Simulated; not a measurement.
# Fe4Pt11: the cost of one run

Program: an electronic-structure code. Level of theory: DFT PBE, scalar-relativistic, plane waves, PAW. These are calculated values, not measurements.

2 further runs of the same task are left out: 2 set aside as unsound or not needed. Runs told in other sessions of the task aren't counted.

## (1) The structure to begin with

Symmetry: Pm-3m, No. 221, cubic system. Conventional cell: a = 3.912 Å, b = 3.912 Å, c = 3.912 Å, α = 90.00°, β = 90.00°, γ = 90.00°. Fe (site symmetry m-3m) is surrounded by 12 Pt at 2.77 Å. Around Pt (site symmetry 4/mmm) lie 4 Fe at 2.77 Å and 8 Pt at 2.77 Å.

Structure file:

```cif
data_structure
_symmetry_space_group_name_H-M 'Pm-3m'
_symmetry_Int_Tables_number 221
_cell_length_a 3.9121
_cell_length_b 3.9121
_cell_length_c 3.9121
_cell_angle_alpha 90.000
_cell_angle_beta 90.000
_cell_angle_gamma 90.000
_cell_volume 59.87
loop_
_atom_site_label
_atom_site_type_symbol
_atom_site_symmetry_multiplicity
_atom_site_Wyckoff_symbol
_atom_site_fract_x
_atom_site_fract_y
_atom_site_fract_z
_atom_site_occupancy
Fe1 Fe 1 a 0.00000 0.00000 0.00000 1
Pt1 Pt 3 c 0.00000 0.50000 0.50000 1
```

This cell was relaxed beforehand with the same method: volume 14.97 Å³/atom, gap on the mesh none (metal), site moments up to 3.3 μB.

Reference energy of this cell: -42050.3133 eV (4 atoms, 12×12×12 mesh, zero smearing).

## (2) Cell: 1 of 12 Pt atoms taken out at random

From a supercell with 12 Pt sites, 1 are emptied at random; the cell stays neutral and all atoms are shaken by 0.02 Å.

The cell holds 4 Fe, 11 Pt: a = 6.776 Å, b = 6.776 Å, c = 6.776 Å, α = 109.47°, β = 109.47°, γ = 109.47°.

## (3) Relaxing on a coarse mesh

A cheap relaxation: coarse mesh, no symmetry, loose thresholds.

input.yaml

```yaml
crystal:
  lattice:
    - [-3.9120742715, 3.9120742715, 3.9120742715]
    - [3.9120742715, -3.9120742715, 3.9120742715]
    - [3.9120742715, 3.9120742715, -3.9120742715]
  atoms:
    - { symbol: Fe, position: [0.0013209344, 0.9937008825, 0.0020479109], spin: 3.66 }
    - { symbol: Fe, position: [0.4979986091, 0.4977056159, 0.002382347], spin: 3.66 }
    - { symbol: Fe, position: [0.5008248562, 7.94849e-05, 0.5053815422], spin: 3.66 }
    - { symbol: Fe, position: [0.0035534995, 0.5012442657, 0.5025022078], spin: 3.66 }
    - { symbol: Pt, position: [0.496839614, 0.2470743808, 0.2490572794], spin: 0.43 }
    - { symbol: Pt, position: [0.0044549494, 0.7534056368, 0.2537083469], spin: 0.43 }
    - { symbol: Pt, position: [0.0059806875, 0.2530198649, 0.7547284036], spin: 0.43 }
    - { symbol: Pt, position: [0.2482884086, 0.4970411025, 0.2479131538], spin: 0.43 }
    - { symbol: Pt, position: [0.7541322414, 0.0029360381, 0.2412837958], spin: 0.43 }
    - { symbol: Pt, position: [0.7499377511, 0.5020388954, 0.7539186435], spin: 0.43 }
    - { symbol: Pt, position: [0.2581728994, 0.9982676996, 0.7517519927], spin: 0.43 }
    - { symbol: Pt, position: [0.2554560967, 0.2481502258, 0.5005045381], spin: 0.43 }
    - { symbol: Pt, position: [0.7489296894, 0.7504909093, 0.5015784763], spin: 0.43 }
    - { symbol: Pt, position: [0.7523065445, 0.2476611636, 0.9985827065], spin: 0.43 }
    - { symbol: Pt, position: [0.2491538394, 0.743821054, 0.9954971416], spin: 0.43 }
  symmetry: { detect: false }
basis:
  ecutwfc: 420
kpoints:
  mp_grid: { grid: [3, 3, 3], shift: [0.0, 0.0, 0.0] }
hamiltonian:
  xc: pbe
scf:
  occupations: { method: gaussian, width: 0.1 }
  lower_state_search: "off"
output:
  forces: true
  stress: true
  eigenvalues: true
  populations: true
magnetization:
  spin_polarized: true
relax:
  adjacent_minimum: "off"
  f_tol: 0.04
  max_steps: 50
  cell: { stress_tol: 0.3 }
```

Started as:

```bash
$ dft run input.yaml --threads 4 --pin off --max-ram 9216MiB --backend cpu --events-out ev --progress --plain --runs-dir out
```

**Question.** How long does this run take on 4 threads of Intel Xeon Platinum 8259CL at 2.50GHz (Skylake/Cascade Lake), shared host, and how much memory does it need?

About 5.2 min, with a peak of 1.7 GiB.
